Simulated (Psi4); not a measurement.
# Li2F2 ((LiF)2 ring) at BLYP/def2-TZVP

What is the vertical singlet–triplet gap of Li2F2 ((LiF)2 ring) at BLYP/def2-TZVP? 

Program for the calculation: Psi4 1.11.

2 further runs of the same task are left out: 1 that didn't finish, 1 set aside as unsound or not needed.

## 1. The structure to begin with

Li2F2: 4 atoms, total charge 0, spin state singlet. Geometry: a GFN2-xTB relaxation, a rough one for these elements and not checked as a minimum.

Bond lengths: Li1–F2 1.697 Å, F2–Li3 1.701 Å, Li1–F4 1.699 Å, Li3–F4 1.698 Å. Angles: Li1–F2–Li3 84.9°, F2–Li1–F4 95.2°, F2–Li3–F4 95.1°, Li1–F4–Li3 84.9°.

## 2. Energy and gradient at BLYP/def2-TZVP

f2li2.py reads:

```python
import psi4

psi4.set_memory(1600000000)
psi4.set_num_threads(1)
psi4.set_output_file('f2li2.out', False)

mol = psi4.geometry("""
0 1
Li     0.729080     0.639270     0.610580
F      0.170410     0.752760    -0.987960
Li    -0.729130    -0.640270    -0.610820
F     -0.170350    -0.751760     0.988200
symmetry c1
""")

options = {'reference': 'rks', 'puream': True, 'e_convergence': 1e-09, 'd_convergence': 1e-08, 'scf_type': 'pk', 'dft_radial_points': 99, 'dft_spherical_points': 590}
psi4.set_options(options)

e_tot = psi4.gradient("blyp/def2-TZVP", molecule=mol)
print('gradient / Eh bohr^-1')
print(e_tot.np.round(6))
```

Started as:

```bash
$ python f2li2.py
```

f2li2.out:

```text
[...]
  Running in c1 symmetry.
[...]
  Nuclear repulsion =   52.822149332621052
[...]
  Multiplicity = 1
[...]
  Nalpha       = 12
  Nbeta        = 12
[...]
    Number of basis functions: 90
[...]
   @RKS iter   1:  -214.71428525393495   -4.42832e-01   1.08358e-02 ADIIS/DIIS
[...]
   @RKS iter  10:  -215.01435693410883   -8.69704e-12   2.26513e-09 DIIS
[...]
    Orbital Energies [Eh]
    ---------------------
    Doubly Occupied:
       1A    -24.153559     2A    -24.153475     3A     -1.826473
       4A     -1.823847     5A     -0.936473     6A     -0.929705
       7A     -0.286686     8A     -0.278193     9A     -0.269278
      10A     -0.267909    11A     -0.246258    12A     -0.238562
[...]
  @RKS Final Energy:  -215.01435693410883
   => Energetics <=
    Nuclear Repulsion Energy =             52.8221493326210521
    One-Electron Energy =                -406.9554635309566493
    Two-Electron Energy =                 164.0166670519776062
    DFT Exchange-Correlation Energy =     -24.8977097877508342
    Empirical Dispersion Energy =           0.0000000000000000
    VV10 Nonlocal Energy =                  0.0000000000000000
    Total Energy =                       -215.0143569341088323
[...]
 Multipole Moments:
 ------------------------------------------------------------------------------------
     Multipole            Electronic (a.u.)      Nuclear  (a.u.)        Total (a.u.)
 ------------------------------------------------------------------------------------
 L = 1.  Multiply by 2.5417464519 to convert [e a0] to [Debye]
 Dipole X            :         -0.0004572            0.0000491           -0.0004081
 Dipole Y            :         -0.0039594            0.0008933           -0.0030661
 Dipole Z            :         -0.0009334            0.0002144           -0.0007190
 Magnitude           :                                                    0.0031756
[...]
  -Total Gradient:
     Atom            X                  Y                   Z
    ------   -----------------  -----------------  -----------------
       1       -0.001581259323    -0.001325846807    -0.001486107919
       2       -0.002280823594    -0.010752007305     0.014549593363
       3        0.001449995210     0.001105004580     0.001482173589
       4        0.002411119961     0.010969955132    -0.014548102778
[...]
```

Standard output:

```text
gradient / Eh bohr^-1
[[-0.001581 -0.001326 -0.001486]
 [-0.002281 -0.010752  0.01455 ]
 [ 0.00145   0.001105  0.001482]
 [ 0.002411  0.01097  -0.014548]]
```

Wall time 17 s (1 thread of Intel Xeon Platinum 8259CL at 2.50GHz (Skylake/Cascade Lake), shared host); peak memory 0.75 GiB.

## 3. The triplet, same level

f2li2.in reads:

```
memory 1.6 GB

molecule {
  0 3
  Li     1.37776152     1.20804522     1.15382898
  F      0.32202823     1.42251024    -1.86697382
  Li    -1.37785601    -1.20993495    -1.15428251
  F     -0.32191485    -1.42062051     1.86742736
  units au
  symmetry c1
}

set {
  reference            uks
  puream               true
  e_convergence        1e-09
  d_convergence        1e-08
  scf_type             pk
  dft_radial_points    99
  dft_spherical_points 590
  maxiter              200
}

energy_value, wavefunction = gradient('blyp/def2-TZVP', return_wfn=True)
oeprop(wavefunction, 'DIPOLE', 'WIBERG_LOWDIN_INDICES', 'QUADRUPOLE')
```

Started as:

```bash
$ psi4 -i f2li2.in -o f2li2.out -n 1
```

f2li2.out (excerpt; [...] marks lines left out):

```text
[...]
  Running in c1 symmetry.
[...]
  Nuclear repulsion =   52.822149329025862
[...]
  Multiplicity = 3
[...]
  Nalpha       = 13
  Nbeta        = 11
[...]
    Number of basis functions: 90
[...]
   @UKS iter   1:  -214.68195827711347   -4.10505e-01   5.77432e-03 ADIIS/DIIS
[...]
   @UKS iter  27:  -214.76544319983614   -2.39879e-11   7.92260e-09 DIIS
[...]
   @S^2 Observed:                2.003075253E+00
[...]
  @UKS Final Energy:  -214.76544319983614
   => Energetics <=
    Nuclear Repulsion Energy =             52.8221493290258621
    One-Electron Energy =                -403.3250729894724032
    Two-Electron Energy =                 160.3971016380691026
    DFT Exchange-Correlation Energy =     -24.6596211774587104
    Empirical Dispersion Energy =           0.0000000000000000
    VV10 Nonlocal Energy =                  0.0000000000000000
    Total Energy =                       -214.7654431998361417
[...]
  -Total Gradient:
     Atom            X                  Y                   Z
    ------   -----------------  -----------------  -----------------
       1       -0.023641052382    -0.020665492671    -0.020051028925
       2       -0.003426253937    -0.015833217066     0.021292212418
       3        0.023561576296     0.020464946072     0.020027241635
       4        0.003504748043     0.016030832303    -0.021270979642
[...]
 Multipole Moments:
 ------------------------------------------------------------------------------------
     Multipole            Electronic (a.u.)      Nuclear  (a.u.)        Total (a.u.)
 ------------------------------------------------------------------------------------
 L = 1.  Multiply by 2.5417464519 to convert [e a0] to [Debye]
 Dipole X            :          0.0000873            0.0000491            0.0001365
 Dipole Y            :          0.0011012            0.0008933            0.0019945
 Dipole Z            :          0.0013819            0.0002144            0.0015963
 Magnitude           :                                                    0.0025583
 L = 2.  Multiply by 1.3450342976 to convert [e a0^2] to [Debye ang]
 Quadrupole XX       :        -29.7763360           13.2561241          -16.5202118
 Quadrupole XY       :        -19.2352103           18.2332084           -1.0020019
[...]
```

It took 33 s on 1 thread of Intel Xeon Platinum 8259CL at 2.50GHz (Skylake/Cascade Lake), shared host; peak memory 0.75 GiB.

## 4. Summary of results

At BLYP/def2-TZVP:

```
                                        quantity          value
                           singlet: total energy  -215.01436 Eh
                          singlet: dipole moment         0.01 D
                            singlet: HOMO energy       -6.49 eV
                            singlet: LUMO energy       -0.95 eV
                          singlet: HOMO–LUMO gap        5.54 eV
               singlet: largest force on an atom     0.945 eV/Å
                           triplet: total energy  -214.76544 Eh
                          triplet: dipole moment         0.01 D
     triplet: HOMO energy (highest over α and β)       -2.38 eV
                                   triplet: ⟨S²⟩          2.003
               triplet: largest force on an atom     1.916 eV/Å
vertical energy of the triplet above the singlet       6.773 eV
```

At this shape the triplet lies 6.77 eV (654 kJ/mol) above the singlet. The largest force (singlet) is 0.95 eV/Å: the shape isn't a stationary point for this species at this level.
